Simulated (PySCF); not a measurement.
**BeGa: basis, grid and Hamiltonian**

The method stays; parts of the set-up, such as the basis or the Hamiltonian, are changed.

The runs use PySCF 2.14.0; method and basis as typed in the scripts.

1 further run of the same task is left out (it didn't finish).

## 1. Where the work starts

BeGa: 2 atoms, charge 0, spin multiplicity 2.

Bond lengths: Be1–Ga2 2.165 Å.

## 2. Base script

Input file input.py:

```python
from pyscf import gto, scf
from pyscf.geomopt.geometric_solver import optimize

mol = gto.M(
    atom='Be 0 0 0; Ga 0 0 2.165',
    basis='def2-svpd',
    charge=0,
    spin=1,
    verbose=4,
)
mf = scf.UHF(mol)
mf.kernel()
mol_eq = optimize(mf, maxsteps=30)
print('optimised geometry (angstrom)')
print(mol_eq.tostring('raw'))
print('orbital energies (hartree):', [e[max(0, n-3):n+3].round(4) for e, n in zip(mf.mo_energy, mol.nelec)])
```

Launch:

```
$ OMP_NUM_THREADS=1 python input.py
```

Its log is not repeated here.

In short: at the starting geometry E(SCF) = -1937.514642 Eh, 15 cycles, ⟨S²⟩ = 0.759, optimised bond 4.028 Å in 15 steps (a long, weak bond or none); the optimisation lowers the energy by 0.381 eV.

## 3. Cartesian functions on

Edit 1 changes Cartesian functions: off → on.

Changes to input.py since step 2:

```diff
@@ -8,2 +8,3 @@
     spin=1,
+    cart=True,
     verbose=4,
```

Launch:

```
$ OMP_NUM_THREADS=1 python input.py
```

Output:

```text
PySCF version 2.14.0

[INPUT] verbose = 4
[INPUT] num. atoms = 2
[INPUT] num. electrons = 35
[INPUT] charge = 0
[INPUT] spin (= nelec alpha-beta = 2S) = 1
[INPUT] symmetry False subgroup None
[INPUT] Mole.unit = angstrom
[INPUT] Cartesian GTO integrals (6d 10f)
[INPUT] Symbol           X                Y                Z      unit          X                Y                Z       unit  Magmom
[INPUT]  1 Be     0.000000000000   0.000000000000   0.000000000000 AA    0.000000000000   0.000000000000   0.000000000000 Bohr   0.0
[INPUT]  2 Ga     0.000000000000   0.000000000000   2.165000000000 AA    0.000000000000   0.000000000000   4.091257059683 Bohr   0.0

nuclear repulsion = 30.3085330965727
number of shells = 20
number of NR pGTOs = 109
number of NR cGTOs = 54
basis = def2-svpd
ecp = {}

******** <class 'pyscf.scf.uhf.UHF'> ********
method = UHF
initial guess = minao
damping factor = 0
level_shift factor = 0
DIIS = <class 'pyscf.scf.diis.CDIIS'>
diis_start_cycle = 1
diis_space = 8
diis_damp = 0
SCF conv_tol = 1e-09
SCF conv_tol_grad = None
SCF max_cycles = 50
direct_scf = True
direct_scf_tol = 1e-13
number electrons alpha = 18  beta = 17
Set gradient conv threshold to 3.16228e-05
init E= -1937.13593718691

[... the frontier-level lines of each cycle are left out ...]

cycle= 1 E= -1937.49770163839  delta_E= -0.362  |g|= 0.141  |ddm|= 2.49
cycle= 2 E= -1937.51553255042  delta_E= -0.0178  |g|= 0.106  |ddm|= 0.315
cycle= 3 E= -1937.51903609189  delta_E= -0.0035  |g|= 0.0212  |ddm|= 0.126
cycle= 4 E= -1937.52039042257  delta_E= -0.00135  |g|= 0.00863  |ddm|= 0.0991
cycle= 5 E= -1937.52077202045  delta_E= -0.000382  |g|= 0.00442  |ddm|= 0.0563
cycle= 6 E= -1937.52093532016  delta_E= -0.000163  |g|= 0.00327  |ddm|= 0.0299
cycle= 7 E= -1937.52107711213  delta_E= -0.000142  |g|= 0.00256  |ddm|= 0.0355
cycle= 8 E= -1937.5211416675  delta_E= -6.46e-05  |g|= 0.00275  |ddm|= 0.0166
cycle= 9 E= -1937.52108327691  delta_E= 5.84e-05  |g|= 0.00201  |ddm|= 0.0159
cycle= 10 E= -1937.52106215689  delta_E= 2.11e-05  |g|= 0.000717  |ddm|= 0.0275
cycle= 11 E= -1937.52106431312  delta_E= -2.16e-06  |g|= 0.000263  |ddm|= 0.00909
cycle= 12 E= -1937.52106469171  delta_E= -3.79e-07  |g|= 0.000101  |ddm|= 0.00242
cycle= 13 E= -1937.52106473278  delta_E= -4.11e-08  |g|= 4.81e-05  |ddm|= 0.000754
cycle= 14 E= -1937.52106474054  delta_E= -7.76e-09  |g|= 1.74e-05  |ddm|= 0.000364
cycle= 15 E= -1937.52106474122  delta_E= -6.81e-10  |g|= 5.53e-06  |ddm|= 0.000132
Extra cycle  E= -1937.52106474128  delta_E= -6.46e-11  |g|= 3.7e-06  |ddm|= 2.52e-05
converged SCF energy = -1937.52106474128  <S^2> = 0.75909152  2S+1 = 2.0090709
Create scanner for <class 'pyscf.grad.uhf.Gradients'>
Create scanner for <class 'pyscf.scf.uhf.UHF'>
input.py

Current date and time:

#|     Arguments passed to driver run_optimizer():      |#
logIni                    <dir>
maxiter                   30
----------------------------------------------------------
Custom engine selected.
Bonds will be generated from interatomic distances less than 1.20 times sum of covalent radii
6 internal coordinates being used (instead of 6 Cartesians)
Internal coordinate system (atoms numbered from 1):
Distance 1-2
Translation-X 1-2
Translation-Y 1-2
Translation-Z 1-2
Rotation-A 1-2
Rotation-B 1-2
Rotation-C 1-2
> ===== Optimization Info: ====
> Job type: Energy minimization
> Maximum number of optimization cycles: 30
> Initial / maximum trust radius (Angstrom): 0.100 / 0.300
> Convergence Criteria:
> Will converge when all 5 criteria are reached:
>  |Delta-E| < 1.00e-06
>  RMS-Grad  < 3.00e-04
>  Max-Grad  < 4.50e-04
>  RMS-Disp  < 1.20e-03
>  Max-Disp  < 1.80e-03
> === End Optimization Info ===

Geometry optimization cycle 1
Cartesian coordinates (Angstrom)
 Atom        New coordinates             dX        dY        dZ
  Be   0.000000   0.000000   0.000000    0.000000  0.000000  0.000000
  Ga   0.000000   0.000000   2.165000    0.000000  0.000000  0.000000

WARN: Mole.unit (angstrom) is changed to Bohr

New geometry
   1 Be     0.000000000000   0.000000000000   0.000000000000 AA    0.000000000000   0.000000000000   0.000000000000 Bohr
   2 Ga     0.000000000000   0.000000000000   2.165000000000 AA    0.000000000000   0.000000000000   4.091257059683 Bohr

******** <class 'pyscf.scf.hf.UHF_Scanner'> ********
method = UHF_Scanner
initial guess = minao
damping factor = 0
level_shift factor = 0
DIIS = <class 'pyscf.scf.diis.CDIIS'>
diis_start_cycle = 1
diis_space = 8
diis_damp = 0
SCF conv_tol = 1e-09
SCF conv_tol_grad = None
SCF max_cycles = 50
direct_scf = True
direct_scf_tol = 1e-13
number electrons alpha = 18  beta = 17
Set gradient conv threshold to 3.16228e-05
init E= -1937.52106474128
cycle= 1 E= -1937.52106474131  delta_E= -2.77e-11  |g|= 2.66e-06  |ddm|= 1.21e-05
Extra cycle  E= -1937.52106474133  delta_E= -1.68e-11  |g|= 2.05e-06  |ddm|= 8.01e-06
converged SCF energy = -1937.52106474133  <S^2> = 0.75909253  2S+1 = 2.009072

******** <class 'pyscf.grad.rhf.Gradients_Scanner'> for <class 'pyscf.scf.hf.UHF_Scanner'> ********
unit = Eh/Bohr
--------------- UHF_Scanner gradients ---------------
         x                y                z
0 Be     0.0000000000     0.0000000000     0.0392671877
1 Ga    -0.0000000000    -0.0000000000    -0.0392671877
----------------------------------------------
cycle 1: E = -1937.52106474  dE = -1937.52  norm(grad) = 0.0555322
Step    0 : Gradient = 3.927e-02/3.927e-02 (rms/max) Energy = -1937.5210647413
Hessian Eigenvalues: 5.00000e-02 5.00000e-02 5.00000e-02 ... 5.00000e-02 5.00000e-02 1.02241e-01

Geometry optimization cycle 2
Cartesian coordinates (Angstrom)
 Atom        New coordinates             dX        dY        dZ
  Be  -0.000000  -0.000000  -0.101619   -0.000000 -0.000000 -0.101619
  Ga   0.000000   0.000000   2.266619    0.000000  0.000000  0.101619
New geometry
   1 Be    -0.000000000000  -0.000000000000  -0.101618906713 AA   -0.000000000000  -0.000000000000  -0.192031902766 Bohr
   2 Ga     0.000000000000   0.000000000000   2.266618906711 AA    0.000000000000   0.000000000000   4.283288962445 Bohr

******** <class 'pyscf.scf.hf.UHF_Scanner'> ********
method = UHF_Scanner
initial guess = minao
damping factor = 0
level_shift factor = 0
DIIS = <class 'pyscf.scf.diis.CDIIS'>
diis_start_cycle = 1
diis_space = 8
diis_damp = 0
SCF conv_tol = 1e-09
SCF conv_tol_grad = None
SCF max_cycles = 50
direct_scf = True
direct_scf_tol = 1e-13
number electrons alpha = 18  beta = 17
Set gradient conv threshold to 3.16228e-05
init E= -1937.51198278266
cycle= 1 E= -1937.52972873095  delta_E= -0.0177  |g|= 0.0138  |ddm|= 0.113
cycle= 2 E= -1937.53011889591  delta_E= -0.00039  |g|= 0.00575  |ddm|= 0.0398
cycle= 3 E= -1937.53023677676  delta_E= -0.000118  |g|= 0.00413  |ddm|= 0.0218
cycle= 4 E= -1937.53034049285  delta_E= -0.000104  |g|= 0.00351  |ddm|= 0.0195
cycle= 5 E= -1937.53044032188  delta_E= -9.98e-05  |g|= 0.003  |ddm|= 0.0205
cycle= 6 E= -1937.5305467654  delta_E= -0.000106  |g|= 0.00305  |ddm|= 0.0221
cycle= 7 E= -1937.53053182432  delta_E= 1.49e-05  |g|= 0.00297  |ddm|= 0.0029
cycle= 8 E= -1937.53047482609  delta_E= 5.7e-05  |g|= 0.00164  |ddm|= 0.0317
cycle= 9 E= -1937.530482239  delta_E= -7.41e-06  |g|= 0.000315  |ddm|= 0.0309
cycle= 10 E= -1937.53048292584  delta_E= -6.87e-07  |g|= 0.000112  |ddm|= 0.00416
cycle= 11 E= -1937.53048297335  delta_E= -4.75e-08  |g|= 4.24e-05  |ddm|= 0.00088
cycle= 12 E= -1937.53048298381  delta_E= -1.05e-08  |g|= 1.75e-05  |ddm|= 0.000411
cycle= 13 E= -1937.53048298541  delta_E= -1.6e-09  |g|= 5.81e-06  |ddm|= 0.000119
cycle= 14 E= -1937.53048298555  delta_E= -1.44e-10  |g|= 2.09e-06  |ddm|= 4.44e-05
Extra cycle  E= -1937.53048298557  delta_E= -1.66e-11  |g|= 1.26e-06  |ddm|= 1.01e-05
converged SCF energy = -1937.53048298557  <S^2> = 0.75872208  2S+1 = 2.0087031

******** <class 'pyscf.grad.rhf.Gradients_Scanner'> for <class 'pyscf.scf.hf.UHF_Scanner'> ********
unit = Eh/Bohr
--------------- UHF_Scanner gradients ---------------
         x                y                z
0 Be    -0.0000000000     0.0000000000     0.0134661178
1 Ga     0.0000000000    -0.0000000000    -0.0134661178
----------------------------------------------
cycle 2: E = -1937.53048299  dE = -0.00941824  norm(grad) = 0.019044
Step    1 : Displace = 1.016e-01/1.016e-01 (rms/max) Trust = 1.000e-01 (=) Grad = 1.347e-02/1.347e-02 (rms/max) E (change) = -1937.5304829856 (-9.418e-03) Quality = 1.249
Hessian Eigenvalues: 5.00000e-02 5.00000e-02 5.00000e-02 ... 5.00000e-02 5.00000e-02 6.71791e-02

Geometry optimization cycle 3
Cartesian coordinates (Angstrom)
 Atom        New coordinates             dX        dY        dZ
  Be   0.000000  -0.000000  -0.154656    0.000000  0.000000 -0.053037
  Ga  -0.000000   0.000000   2.319656   -0.000000 -0.000000  0.053037
New geometry
   1 Be     0.000000000000  -0.000000000000  -0.154655938703 AA    0.000000000000  -0.000000000000  -0.292257367686 Bohr
   2 Ga    -0.000000000000   0.000000000000   2.319655938696 AA   -0.000000000000   0.000000000000   4.383514427357 Bohr

******** <class 'pyscf.scf.hf.UHF_Scanner'> ********
method = UHF_Scanner
initial guess = minao
damping factor = 0
level_shift factor = 0
DIIS = <class 'pyscf.scf.diis.CDIIS'>
diis_start_cycle = 1
diis_space = 8
diis_damp = 0
SCF conv_tol = 1e-09
SCF conv_tol_grad = None
SCF max_cycles = 50
direct_scf = True
direct_scf_tol = 1e-13
number electrons alpha = 18  beta = 17
Set gradient conv threshold to 3.16228e-05
init E= -1937.52239982643
cycle= 1 E= -1937.53223590447  delta_E= -0.00984  |g|= 0.00669  |ddm|= 0.0531
cycle= 2 E= -1937.53235217587  delta_E= -0.000116  |g|= 0.00332  |ddm|= 0.0206
cycle= 3 E= -1937.5323996418  delta_E= -4.75e-05  |g|= 0.00256  |ddm|= 0.0128
cycle= 4 E= -1937.53244958236  delta_E= -4.99e-05  |g|= 0.0022  |ddm|= 0.0142
cycle= 5 E= -1937.5324967437  delta_E= -4.72e-05  |g|= 0.00186  |ddm|= 0.0153
cycle= 6 E= -1937.53253942149  delta_E= -4.27e-05  |g|= 0.00192  |ddm|= 0.0143
cycle= 7 E= -1937.53252591576  delta_E= 1.35e-05  |g|= 0.00177  |ddm|= 0.00432
cycle= 8 E= -1937.53249846872  delta_E= 2.74e-05  |g|= 0.00073  |ddm|= 0.0241
cycle= 9 E= -1937.53249841655  delta_E= 5.22e-08  |g|= 0.000147  |ddm|= 0.0128
cycle= 10 E= -1937.5324985059  delta_E= -8.93e-08  |g|= 6.61e-05  |ddm|= 0.00115
cycle= 11 E= -1937.53249852659  delta_E= -2.07e-08  |g|= 2.5e-05  |ddm|= 0.000499
cycle= 12 E= -1937.53249853026  delta_E= -3.67e-09  |g|= 1.06e-05  |ddm|= 0.000197
cycle= 13 E= -1937.53249853089  delta_E= -6.26e-10  |g|= 2.71e-06  |ddm|= 8.61e-05
Extra cycle  E= -1937.53249853091  delta_E= -2.11e-11  |g|= 1.63e-06  |ddm|= 1.34e-05
converged SCF energy = -1937.53249853091  <S^2> = 0.76021667  2S+1 = 2.0101907

******** <class 'pyscf.grad.rhf.Gradients_Scanner'> for <class 'pyscf.scf.hf.UHF_Scanner'> ********
unit = Eh/Bohr
--------------- UHF_Scanner gradients ---------------
         x                y                z
0 Be    -0.0000000000     0.0000000000     0.0072507375
1 Ga     0.0000000000    -0.0000000000    -0.0072507375
----------------------------------------------
cycle 3: E = -1937.53249853  dE = -0.00201555  norm(grad) = 0.0102541
Step    2 : Displace = 5.304e-02/5.304e-02 (rms/max) Trust = 1.414e-01 (+) Grad = 7.251e-03/7.251e-03 (rms/max) E (change) = -1937.5324985309 (-2.016e-03) Quality = 1.493
Hessian Eigenvalues: 3.10070e-02 5.00000e-02 5.00000e-02 ... 5.00000e-02 5.00000e-02 5.00000e-02

Geometry optimization cycle 4
Cartesian coordinates (Angstrom)
 Atom        New coordinates             dX        dY        dZ
  Be   0.000000  -0.000000  -0.216528    0.000000 -0.000000 -0.061872
  Ga  -0.000000   0.000000   2.381528   -0.000000  0.000000  0.061872
New geometry
   1 Be     0.000000000000  -0.000000000000  -0.216527872141 AA    0.000000000000  -0.000000000000  -0.409178376681 Bohr
   2 Ga    -0.000000000000   0.000000000000   2.381527872129 AA   -0.000000000000   0.000000000000   4.500435436343 Bohr

******** <class 'pyscf.scf.hf.UHF_Scanner'> ********
method = UHF_Scanner
initial guess = minao
damping factor = 0
level_shift factor = 0
DIIS = <class 'pyscf.scf.diis.CDIIS'>
diis_start_cycle = 1
diis_space = 8
diis_damp = 0
SCF conv_tol = 1e-09
SCF conv_tol_grad = None
SCF max_cycles = 50
direct_scf = True
direct_scf_tol = 1e-13
number electrons alpha = 18  beta = 17
Set gradient conv threshold to 3.16228e-05
init E= -1937.52359063307
cycle= 1 E= -1937.53336679986  delta_E= -0.00978  |g|= 0.00713  |ddm|= 0.0569
cycle= 2 E= -1937.53351735457  delta_E= -0.000151  |g|= 0.00383  |ddm|= 0.0228
cycle= 3 E= -1937.5335850335  delta_E= -6.77e-05  |g|= 0.00295  |ddm|= 0.0148
cycle= 4 E= -1937.53365505367  delta_E= -7e-05  |g|= 0.00241  |ddm|= 0.0173
[...]
dm|= 0.00124
cycle= 9 E= -1937.53509284331  delta_E= 4.12e-07  |g|= 4.43e-05  |ddm|= 0.00372
cycle= 10 E= -1937.53509278994  delta_E= 5.34e-08  |g|= 6.51e-06  |ddm|= 0.00193
cycle= 11 E= -1937.53509278995  delta_E= -9.09e-12  |g|= 1.75e-06  |ddm|= 0.000106
Extra cycle  E= -1937.53509278995  delta_E= -5.46e-12  |g|= 9.35e-07  |ddm|= 1.1e-05
converged SCF energy = -1937.53509278995  <S^2> = 0.76498396  2S+1 = 2.0149282

******** <class 'pyscf.grad.rhf.Gradients_Scanner'> for <class 'pyscf.scf.hf.UHF_Scanner'> ********
unit = Eh/Bohr
--------------- UHF_Scanner gradients ---------------
         x                y                z
0 Be     0.0000000000     0.0000000000     0.0000056691
1 Ga    -0.0000000000    -0.0000000000    -0.0000056691
----------------------------------------------
cycle 12: E = -1937.53509279  dE = -2.21724e-06  norm(grad) = 8.01729e-06
Step   11 : Displace = 4.533e-02/4.533e-02 (rms/max) Trust = 3.000e-01 (=) Grad = 5.669e-06/5.669e-06 (rms/max) E (change) = -1937.5350927900 (-2.217e-06) Quality = 1.242
Hessian Eigenvalues: 8.84916e-05 5.00000e-02 5.00000e-02 ... 5.00000e-02 5.00000e-02 5.00000e-02

Geometry optimization cycle 13
Cartesian coordinates (Angstrom)
 Atom        New coordinates             dX        dY        dZ
  Be   0.000000   0.000000  -0.933113    0.000000  0.000000 -0.016950
  Ga  -0.000000  -0.000000   3.098113   -0.000000 -0.000000  0.016950
New geometry
   1 Be     0.000000000004   0.000000000001  -0.933113299187 AA    0.000000000008   0.000000000002  -1.763328578652 Bohr
   2 Ga    -0.000000000004  -0.000000000001   3.098113299134 AA   -0.000000000008  -0.000000000002   5.854585638235 Bohr

******** <class 'pyscf.scf.hf.UHF_Scanner'> ********
method = UHF_Scanner
initial guess = minao
damping factor = 0
level_shift factor = 0
DIIS = <class 'pyscf.scf.diis.CDIIS'>
diis_start_cycle = 1
diis_space = 8
diis_damp = 0
SCF conv_tol = 1e-09
SCF conv_tol_grad = None
SCF max_cycles = 50
direct_scf = True
direct_scf_tol = 1e-13
number electrons alpha = 18  beta = 17
Set gradient conv threshold to 3.16228e-05
init E= -1937.53487104308
cycle= 1 E= -1937.5350928063  delta_E= -0.000222  |g|= 0.000239  |ddm|= 0.00459
cycle= 2 E= -1937.53509300053  delta_E= -1.94e-07  |g|= 0.000107  |ddm|= 0.000819
cycle= 3 E= -1937.5350930522  delta_E= -5.17e-08  |g|= 6.45e-05  |ddm|= 0.000442
cycle= 4 E= -1937.53509306443  delta_E= -1.22e-08  |g|= 4.38e-05  |ddm|= 0.000162
cycle= 5 E= -1937.53509307659  delta_E= -1.22e-08  |g|= 4.07e-05  |ddm|= 0.000162
cycle= 6 E= -1937.53509308721  delta_E= -1.06e-08  |g|= 4.1e-05  |ddm|= 0.000136
cycle= 7 E= -1937.53509307788  delta_E= 9.33e-09  |g|= 4.02e-05  |ddm|= 0.000119
cycle= 8 E= -1937.53509304505  delta_E= 3.28e-08  |g|= 3.54e-05  |ddm|= 0.000487
cycle= 9 E= -1937.53509300181  delta_E= 4.32e-08  |g|= 1.47e-05  |ddm|= 0.00123
cycle= 10 E= -1937.53509299655  delta_E= 5.26e-09  |g|= 2.18e-06  |ddm|= 0.000615
cycle= 11 E= -1937.53509299655  delta_E= 1.59e-12  |g|= 5.87e-07  |ddm|= 3.62e-05
Extra cycle  E= -1937.53509299655  delta_E= -1.14e-12  |g|= 3.13e-07  |ddm|= 3.75e-06
converged SCF energy = -1937.53509299655  <S^2> = 0.76473653  2S+1 = 2.0146826

******** <class 'pyscf.grad.rhf.Gradients_Scanner'> for <class 'pyscf.scf.hf.UHF_Scanner'> ********
unit = Eh/Bohr
--------------- UHF_Scanner gradients ---------------
         x                y                z
0 Be     0.0000000000     0.0000000000     0.0000008590
1 Ga    -0.0000000000    -0.0000000000    -0.0000008590
----------------------------------------------
cycle 13: E = -1937.535093  dE = -2.06598e-07  norm(grad) = 1.21485e-06
Step   12 : Displace = 1.695e-02/1.695e-02 (rms/max) Trust = 3.000e-01 (=) Grad = 8.590e-07/8.590e-07 (rms/max) E (change) = -1937.5350929965 (-2.066e-07) Quality = 1.138
Hessian Eigenvalues: 7.50825e-05 5.00000e-02 5.00000e-02 ... 5.00000e-02 5.00000e-02 5.00000e-02

Geometry optimization cycle 14
Cartesian coordinates (Angstrom)
 Atom        New coordinates             dX        dY        dZ
  Be   0.000000   0.000000  -0.936141   -0.000000 -0.000000 -0.003027
  Ga  -0.000000  -0.000000   3.101141    0.000000  0.000000  0.003027
New geometry
   1 Be     0.000000000004   0.000000000001  -0.936140501892 AA    0.000000000008   0.000000000002  -1.769049162688 Bohr
   2 Ga    -0.000000000004  -0.000000000001   3.101140501838 AA   -0.000000000008  -0.000000000002   5.860306222271 Bohr

******** <class 'pyscf.scf.hf.UHF_Scanner'> ********
method = UHF_Scanner
initial guess = minao
damping factor = 0
level_shift factor = 0
DIIS = <class 'pyscf.scf.diis.CDIIS'>
diis_start_cycle = 1
diis_space = 8
diis_damp = 0
SCF conv_tol = 1e-09
SCF conv_tol_grad = None
SCF max_cycles = 50
direct_scf = True
direct_scf_tol = 1e-13
number electrons alpha = 18  beta = 17
Set gradient conv threshold to 3.16228e-05
init E= -1937.53505317886
cycle= 1 E= -1937.535092996  delta_E= -3.98e-05  |g|= 4.15e-05  |ddm|= 0.0008
cycle= 2 E= -1937.53509300186  delta_E= -5.86e-09  |g|= 1.85e-05  |ddm|= 0.000142
cycle= 3 E= -1937.53509300342  delta_E= -1.56e-09  |g|= 1.1e-05  |ddm|= 7.73e-05
cycle= 4 E= -1937.53509300378  delta_E= -3.62e-10  |g|= 7.6e-06  |ddm|= 2.75e-05
Extra cycle  E= -1937.53509300404  delta_E= -2.59e-10  |g|= 7.22e-06  |ddm|= 1.93e-05
converged SCF energy = -1937.53509300404  <S^2> = 0.76474694  2S+1 = 2.014693

******** <class 'pyscf.grad.rhf.Gradients_Scanner'> for <class 'pyscf.scf.hf.UHF_Scanner'> ********
unit = Eh/Bohr
--------------- UHF_Scanner gradients ---------------
         x                y                z
0 Be     0.0000000000     0.0000000000     0.0000002846
1 Ga    -0.0000000000    -0.0000000000    -0.0000002846
----------------------------------------------
cycle 14: E = -1937.535093  dE = -7.49083e-09  norm(grad) = 4.02463e-07
Step   13 : Displace = 3.027e-03/3.027e-03 (rms/max) Trust = 3.000e-01 (=) Grad = 2.846e-07/2.846e-07 (rms/max) E (change) = -1937.5350930040 (-7.491e-09) Quality = 1.524
Hessian Eigenvalues: 7.50825e-05 5.00000e-02 5.00000e-02 ... 5.00000e-02 5.00000e-02 5.00000e-02

Geometry optimization cycle 15
Cartesian coordinates (Angstrom)
 Atom        New coordinates             dX        dY        dZ
  Be   0.000000   0.000000  -0.937143   -0.000000 -0.000000 -0.001003
  Ga  -0.000000  -0.000000   3.102143    0.000000  0.000000  0.001003
New geometry
   1 Be     0.000000000004   0.000000000001  -0.937143369286 AA    0.000000000008   0.000000000002  -1.770944307403 Bohr
   2 Ga    -0.000000000004  -0.000000000001   3.102143369233 AA   -0.000000000008  -0.000000000002   5.862201366985 Bohr

******** <class 'pyscf.scf.hf.UHF_Scanner'> ********
method = UHF_Scanner
initial guess = minao
damping factor = 0
level_shift factor = 0
DIIS = <class 'pyscf.scf.diis.CDIIS'>
diis_start_cycle = 1
diis_space = 8
diis_damp = 0
SCF conv_tol = 1e-09
SCF conv_tol_grad = None
SCF max_cycles = 50
direct_scf = True
direct_scf_tol = 1e-13
number electrons alpha = 18  beta = 17
Set gradient conv threshold to 3.16228e-05
init E= -1937.53507981657
cycle= 1 E= -1937.53509300455  delta_E= -1.32e-05  |g|= 1.66e-05  |ddm|= 0.000264
cycle= 2 E= -1937.53509300563  delta_E= -1.08e-09  |g|= 1.1e-05  |ddm|= 5.21e-05
cycle= 3 E= -1937.53509300638  delta_E= -7.48e-10  |g|= 9.94e-06  |ddm|= 4.08e-05
Extra cycle  E= -1937.53509300685  delta_E= -4.64e-10  |g|= 9.97e-06  |ddm|= 2.45e-05
converged SCF energy = -1937.53509300685  <S^2> = 0.76475905  2S+1 = 2.014705

******** <class 'pyscf.grad.rhf.Gradients_Scanner'> for <class 'pyscf.scf.hf.UHF_Scanner'> ********
unit = Eh/Bohr
--------------- UHF_Scanner gradients ---------------
         x                y                z
0 Be     0.0000000000     0.0000000000     0.0000002084
1 Ga    -0.0000000000    -0.0000000000    -0.0000002084
----------------------------------------------
cycle 15: E = -1937.53509301  dE = -2.80556e-09  norm(grad) = 2.94692e-07
Step   14 : Displace = 1.003e-03/1.003e-03 (rms/max) Trust = 3.000e-01 (=) Grad = 2.084e-07/2.084e-07 (rms/max) E (change) = -1937.5350930068 (-2.806e-09) Quality = 5.202
Hessian Eigenvalues: 7.50825e-05 5.00000e-02 5.00000e-02 ... 5.00000e-02 5.00000e-02 5.00000e-02
Converged! =D

    #| If this code has benefited your research, please support us by citing: |#
    #| Wang, L.-P.; Song, C.C. (2016) "Geometry optimization made simple with |#
    #| translation and rotation coordinates", J. Chem, Phys. 144, 214108.     |#
    #|                                     |#
optimised geometry (angstrom)
Be          0.00000000        0.00000000       -0.93714337
Ga         -0.00000000       -0.00000000        3.10214337
orbital energies (hartree): [array([-0.5216, -0.2805, -0.2322, -0.0067, -0.004 ,  0.0537]), array([-1.1876, -0.4705, -0.2588, -0.0018,  0.0025,  0.0239])]
```

Run time: 27 s. Hardware: 1 thread of Arm Neoverse N1, shared host.

Outcome: at the starting geometry E(SCF) = -1937.521065 Eh (-0.1748 eV from the base), 15 cycles, ⟨S²⟩ = 0.759, optimised bond 4.039 Å in 15 steps (a long, weak bond or none); the optimisation lowers the energy by 0.382 eV.

Along the way:

```csv
step,energy from step 1 (hartree)
1,0.000000
2,-0.009418
3,-0.011434
4,-0.012638
5,-0.013201
6,-0.013514
7,-0.013694
8,-0.013822
9,-0.013938
10,-0.014014
11,-0.014026
12,-0.014028
13,-0.014028
14,-0.014028
15,-0.014028
```

The bond:

```csv
bond,before (Å),after (Å),change (Å)
Be1–Ga2,2.165,4.039,+1.874
```

[end of part 1 of 2]
